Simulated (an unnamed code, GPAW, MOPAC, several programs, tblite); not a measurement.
# CGeHH (chair-type functionalised monolayer) from semi-empirical methods to plane-wave DFT

A free-standing chair-type functionalised monolayer of CGeHH, relaxed with r2SCAN in the unnamed code, was computed with several methods. The sheet's in-plane cell has a = 3.236 Å, b = 3.236 Å (γ = 120.0°), and its outermost atoms lie 3.24 Å apart along the normal. C is surrounded by 1 H at 1.10 Å and 3 Ge at 1.96 Å; Ge is surrounded by 1 H at 1.53 Å and 3 C at 1.96 Å; H is surrounded by 1 C at 1.10 Å; H is surrounded by 1 Ge at 1.53 Å. These are computed values for a spin-unpolarised cell that may be hypothetical; none is a measurement.

```
CELL_PARAMETERS angstrom
3.23603 0.00000 0.00000
-1.61802 2.80249 0.00000
0.00000 0.00000 30.13707
ATOMIC_POSITIONS crystal
C 0.33333 0.66667 0.34176
Ge 0.66667 0.33333 0.32159
H 0.33333 0.66667 0.37812
H 0.66667 0.33333 0.27071
```
Periodic in the plane only; c spans the vacuum.

Gaps and times are for a single point on this cell. Times are rough, from shared hosts (Arm Neoverse V2), and each method has its own mesh and cell size. PM6 (MOPAC), PM7 (MOPAC), GFN1-xTB (tblite), GFN2-xTB (tblite) treat a cluster of cells at its zone centre, which samples few k points: where these miss a band edge, the gap comes out too large for that reason alone. Gaps from k meshes are read at a limited set of points (mesh, symmetry points, PBE's band edges), so each method's own least gap may be somewhat smaller. xTB and the PM methods were fitted mostly to molecules, and can miss a solid's gap by electronvolts. Minimal bases can be far off for gaps. GLLB-SC's gap includes the derivative discontinuity. d marks a direct gap, i an indirect one (no mark: not told apart), a dash a value that wasn't computed or didn't pass its checks.

```csv
method,kind,gap (eV),atoms computed,processor time
PM7 (MOPAC),semi-empirical,7.19,36,
PM6 (MOPAC),semi-empirical,8.72,36,
GFN1-xTB (tblite),tight binding,4.41,36,
GFN2-xTB (tblite),tight binding,5.07,36,
light PBE (260 eV and a coarse mesh),light plane-wave,3.33 d,4,2.4 s
PBE/single zeta (GPAW),small basis,4.80 d,4,
PBE,semilocal,3.35 d,4,10 s
GLLB-SC (GPAW),model potential,5.79,4,
r2SCAN,semilocal,3.96 d,4,23 s
```

Against r2SCAN (3.96 eV) and with closed or daggered gaps left aside, the nearest gap at the points sampled is that of GFN1-xTB (tblite) (+0.45 eV) and the farthest that of PM6 (MOPAC) (+4.76 eV). r2SCAN is only a yardstick of convenience: semilocal gaps usually lie below measured ones, which GLLB-SC and hybrids aim to mend.

The runs are scalar-relativistic, without spin-orbit coupling.
